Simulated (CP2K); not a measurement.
# CH4AlFS (SMILES [F][AlH][CH2]S): PM6

Aim: the vertical ionisation energy of CH4AlFS at PM6, from 2 runs. 

Program for the calculation: CP2K 2026.2.

4 further runs of the same task are left out: 1 that didn't finish, 3 set aside as unsound or not needed.

## (1) The molecule

The species is CH4AlFS (8 atoms), meant as a singlet with charge 0. As SMILES, `[F][AlH][CH2]S`. Geometry: a GFN2-xTB relaxation, a rough one for these elements and not checked as a minimum. This is one conformer, not always the lowest.

Bond lengths: F1–Al2 1.643 Å, Al2–C3 2.010 Å, C3–S4 1.849 Å, Al2–H5 1.516 Å, C3–H6 1.096 Å, C3–H7 1.095 Å, S4–H8 1.338 Å. Angles: F1–Al2–C3 123.7°, Al2–C3–S4 107.2°, F1–Al2–H5 115.4°, C3–Al2–H5 120.9°, Al2–C3–H6 113.7°, Al2–C3–H7 113.7°, S4–C3–H6 107.5°, S4–C3–H7 107.5°, C3–S4–H8 96.3°, H6–C3–H7 107.1°.

## (2) Energy and gradient at PM6

File gas.inp:

```
&GLOBAL
   PROJECT_NAME gas
   RUN_TYPE ENERGY_FORCE
   PRINT_LEVEL MEDIUM
&END GLOBAL

&FORCE_EVAL
   METHOD QUICKSTEP
   &DFT
      &QS
         METHOD PM6
         EPS_DEFAULT 1.0E-10
         &SE
            &COULOMB
               CUTOFF [angstrom] 50
               RC_RANGE [angstrom] 0
            &END COULOMB
            &EXCHANGE
               CUTOFF [angstrom] 50
               RC_RANGE [angstrom] 0
            &END EXCHANGE
         &END SE
      &END QS
      &POISSON
         PERIODIC NONE
         POISSON_SOLVER ANALYTIC
      &END POISSON
      &SCF
         SCF_GUESS ATOMIC
         EPS_SCF 1.0E-07
         MAX_SCF 150
         ADDED_MOS 2
         &DIAGONALIZATION
            ALGORITHM STANDARD
         &END DIAGONALIZATION
         &MIXING
            METHOD DIRECT_P_MIXING
            ALPHA 0.4
         &END MIXING
      &END SCF
      &PRINT
         &MOMENTS
            PERIODIC F
            REFERENCE COM
            MAX_MOMENT 1
         &END MOMENTS
         &MO ON
            ENERGIES T
            OCCUPATION_NUMBERS T
            NDIGITS 6
            &EACH
               QS_SCF 0
            &END EACH
            ADD_LAST NUMERIC
         &END MO
         &HIRSHFELD OFF
         &END HIRSHFELD
      &END PRINT
   &END DFT
   &SUBSYS
      &CELL
         ABC 11.6 12.8 10.7
         PERIODIC NONE
      &END CELL
      &COORD
         F      4.012160     7.037195     4.018090
         Al     5.511300     7.421795     4.568820
         C      6.637490     6.191605     5.690360
         S      5.667680     4.636395     5.937500
         H      6.016270     8.796005     4.175100
         H      6.873470     6.593185     6.681910
         H      7.587840     5.915295     5.221090
         H      6.588030     4.003995     6.675370
      &END COORD
   &END SUBSYS
   &PRINT
      &FORCES ON
      &END FORCES
   &END PRINT
&END FORCE_EVAL
```

The run is started by

```bash
OMP_NUM_THREADS=1 cp2k.psmp -i gas.inp -o gas.out
```

The program printed:

```text
CP2K| version string:                                       CP2K version 2026.2
[...]
 GLOBAL| Method name                                                        CP2K
[...]
 GLOBAL| Run type                                                   ENERGY_FORCE
[...]
                             - Atoms:                                          8
[...]
                             - Spherical basis functions:                     30
[...]
 Number of electrons:                                                         24
[...]
     1 P_Mix/Diag. 0.40E+00    0.0     0.72131628       -27.3898026368 -2.74E+01
[...]
    28 DIIS/Diag.  0.43E-07    0.0     0.00000003       -32.1462476519 -2.84E-14
  *** SCF run converged in    28 steps ***
  Core-core repulsion energy [eV]:                           1169.18205297798181
  Core Hamiltonian energy [eV]:                             -1437.04999258759858
  Two-electron integral energy [eV]:                        -1213.75188958690228
  Electronic energy [eV]:                                   -2043.92593738104961
  Total energy [eV]:                                         -874.74388440306791
  Atomic reference energy [eV]:                               871.74549373705599
  Heat of formation [kcal/mol]:                               -69.14453685059594
[...]
 SE_DIPOLE| Moment [Debye]         -3.03321872      -1.56014645      -0.75076529
 SE_DIPOLE| Derivative [a.u.]       0.00000000       0.00000000       0.00000000
 ENERGY| Total FORCE_EVAL ( QS ) energy [hartree]            -32.146247651874106
 FORCES| Atomic forces [hartree/bohr]
 FORCES|   Atom     x               y               z               |f|
 FORCES|      1  6.11427354E-03 -3.28671523E-03  4.50429283E-03   8.27499196E-03
 FORCES|      2  1.00576276E-02 -3.35036616E-02  2.05205109E-02   4.05554260E-02
 FORCES|      3 -2.59694233E-02 -1.10812691E-02 -7.48733477E-03   2.92107113E-02
 FORCES|      4  3.87530058E-03  1.77123728E-02 -6.29914190E-03   1.91944079E-02
 FORCES|      5  7.93698692E-03  1.84438097E-02 -4.72822568E-03   2.06282815E-02
 FORCES|      6 -2.82555137E-03  8.60757946E-03 -3.19537979E-03   9.60648826E-03
 FORCES|      7 -1.28117589E-03  7.22902984E-03 -6.23553246E-03   9.63234910E-03
 FORCES|      8  2.09196193E-03 -4.12114598E-03  2.92081090E-03   5.46729231E-03
 FORCES| Sum     1.38777878E-16  4.92661467E-16  3.33066907E-16
 FORCES| Total atomic force                                       6.10662088E-16
[...]
```

Run time: 0.46 s. Hardware: 1 thread of Arm Neoverse N1, shared host; peak memory 0.14 GiB.

## (3) The doublet cation at the same level

File job.inp:

```
&GLOBAL
  PROJECT_NAME job
  RUN_TYPE ENERGY_FORCE
  PRINT_LEVEL MEDIUM
&END GLOBAL

&FORCE_EVAL
  METHOD QUICKSTEP
  &DFT
    CHARGE 1
    MULTIPLICITY 2
    UNRESTRICTED_KOHN_SHAM T
    &QS
      METHOD PM6
      EPS_DEFAULT 1.0E-10
      &SE
        &COULOMB
          CUTOFF [angstrom] 50
          RC_RANGE [angstrom] 0
        &END COULOMB
        &EXCHANGE
          CUTOFF [angstrom] 50
          RC_RANGE [angstrom] 0
        &END EXCHANGE
      &END SE
    &END QS
    ! isolated system
    &POISSON
      PERIODIC NONE
      POISSON_SOLVER ANALYTIC
    &END POISSON
    &SCF
      SCF_GUESS ATOMIC
      EPS_SCF 1.0E-07
      MAX_SCF 40
      &OT
        MINIMIZER CG
        PRECONDITIONER FULL_SINGLE_INVERSE
        LINESEARCH 3PNT
      &END OT
      &OUTER_SCF
        EPS_SCF 1.0E-07
        MAX_SCF 10
      &END OUTER_SCF
    &END SCF
    &PRINT
      &MOMENTS
        PERIODIC F
        REFERENCE COM
        MAX_MOMENT 1
      &END MOMENTS
      &MO_CUBES
        NLUMO 3
        NHOMO -1
        WRITE_CUBE F
      &END MO_CUBES
      &HIRSHFELD OFF
      &END HIRSHFELD
    &END PRINT
  &END DFT
  &SUBSYS
    ! box in angstrom
    &CELL
      ABC 11.6 12.8 10.7
      PERIODIC NONE
    &END CELL
    &COORD
      F      4.012160     7.037195     4.018090
      Al     5.511300     7.421795     4.568820
      C      6.637490     6.191605     5.690360
      S      5.667680     4.636395     5.937500
      H      6.016270     8.796005     4.175100
      H      6.873470     6.593185     6.681910
      H      7.587840     5.915295     5.221090
      H      6.588030     4.003995     6.675370
    &END COORD
  &END SUBSYS
  ! extra output
  &PRINT
    &FORCES ON
    &END FORCES
  &END PRINT
&END FORCE_EVAL
```

The run is started by

```bash
OMP_NUM_THREADS=1 cp2k.psmp -i job.inp -o job.out
```

The program printed:

```text
CP2K| version string:                                       CP2K version 2026.2
[...]
 GLOBAL| Method name                                                        CP2K
[...]
 GLOBAL| Run type                                                   ENERGY_FORCE
[...]
                             - Atoms:                                          8
[...]
                             - Spherical basis functions:                     30
[...]
 Number of electrons:                                                         12
[...]
     1 OT CG       0.64E-01    0.0     0.18244009       -27.2123986617 -2.72E+01
[...]
    39 OT CG       0.30E+00    0.0     0.00000007       -31.8375688236 -2.39E-12
  *** SCF run converged in    39 steps ***
  Core-core repulsion energy [eV]:                           1169.18205297798181
  Core Hamiltonian energy [eV]:                             -1407.73887142277135
  Two-electron integral energy [eV]:                        -1255.57497574805484
  Electronic energy [eV]:                                   -2035.52635929679855
  Total energy [eV]:                                         -866.34430631881696
  Atomic reference energy [eV]:                               871.74549373705599
  Heat of formation [kcal/mol]:                               124.55435067577046
[...]
 SE_DIPOLE| Moment [Debye]         -4.65113192       4.79234446      -5.00531881
 SE_DIPOLE| Derivative [a.u.]       0.00000000       0.00000000       0.00000000
 *** WARNING in qs_scf_post_se.F:140 :: Printing of MO cube files not ***
 *** implemented for Semi-Empirical method.                           ***
 ENERGY| Total FORCE_EVAL ( QS ) energy [hartree]            -31.837568823612045
 FORCES| Atomic forces [hartree/bohr]
 FORCES|   Atom     x               y               z               |f|
 FORCES|      1  1.24770023E-02 -7.59263348E-03  9.80790230E-03   1.75931412E-02
 FORCES|      2 -2.42679804E-03 -1.45652455E-02  5.20904250E-03   1.56579005E-02
 FORCES|      3 -3.91463385E-02 -2.95751657E-02 -5.26087088E-03   4.93437230E-02
 FORCES|      4  1.88838188E-02  2.85876514E-02 -3.63006098E-03   3.44532983E-02
 FORCES|      5  9.60783199E-03  1.56540331E-02 -2.58096835E-03   1.85477919E-02
 FORCES|      6 -2.03660322E-04  8.02385871E-03 -1.17741335E-04   8.02730647E-03
 FORCES|      7  2.80340506E-03  5.92175892E-03 -5.16826685E-03   8.34489610E-03
 FORCES|      8 -1.99526132E-03 -6.45425748E-03  1.74096360E-03   6.97635016E-03
 FORCES| Sum    -2.77555756E-16  4.51028104E-16 -5.55111512E-17
 FORCES| Total atomic force                                       5.32489470E-16
[...]
```

Wall time 6 s (1 thread of Arm Neoverse N1, shared host); peak memory 0.14 GiB.

## (4) Results

At PM6:

```
                                                  quantity           value
                             singlet CH4AlFS: total energy    -32.14625 Eh
                            singlet CH4AlFS: dipole moment          3.49 D
                              singlet CH4AlFS: HOMO energy        -8.72 eV
                              singlet CH4AlFS: LUMO energy         0.82 eV
                            singlet CH4AlFS: HOMO–LUMO gap         9.55 eV
singlet CH4AlFS: heat of formation at this unrelaxed shape  -69.1 kcal/mol
                 singlet CH4AlFS: largest force on an atom      2.085 eV/Å
                              doublet cation: total energy    -31.83757 Eh
 doublet cation: heat of formation at this unrelaxed shape  124.6 kcal/mol
                  doublet cation: largest force on an atom      2.537 eV/Å
        vertical ionisation energy (to the doublet cation)        8.400 eV
```

What this shows: The vertical ionisation energy comes to 8.40 eV (810 kJ/mol). The largest force (singlet CH4AlFS) is 2.09 eV/Å: the shape isn't a stationary point for this species at this level.
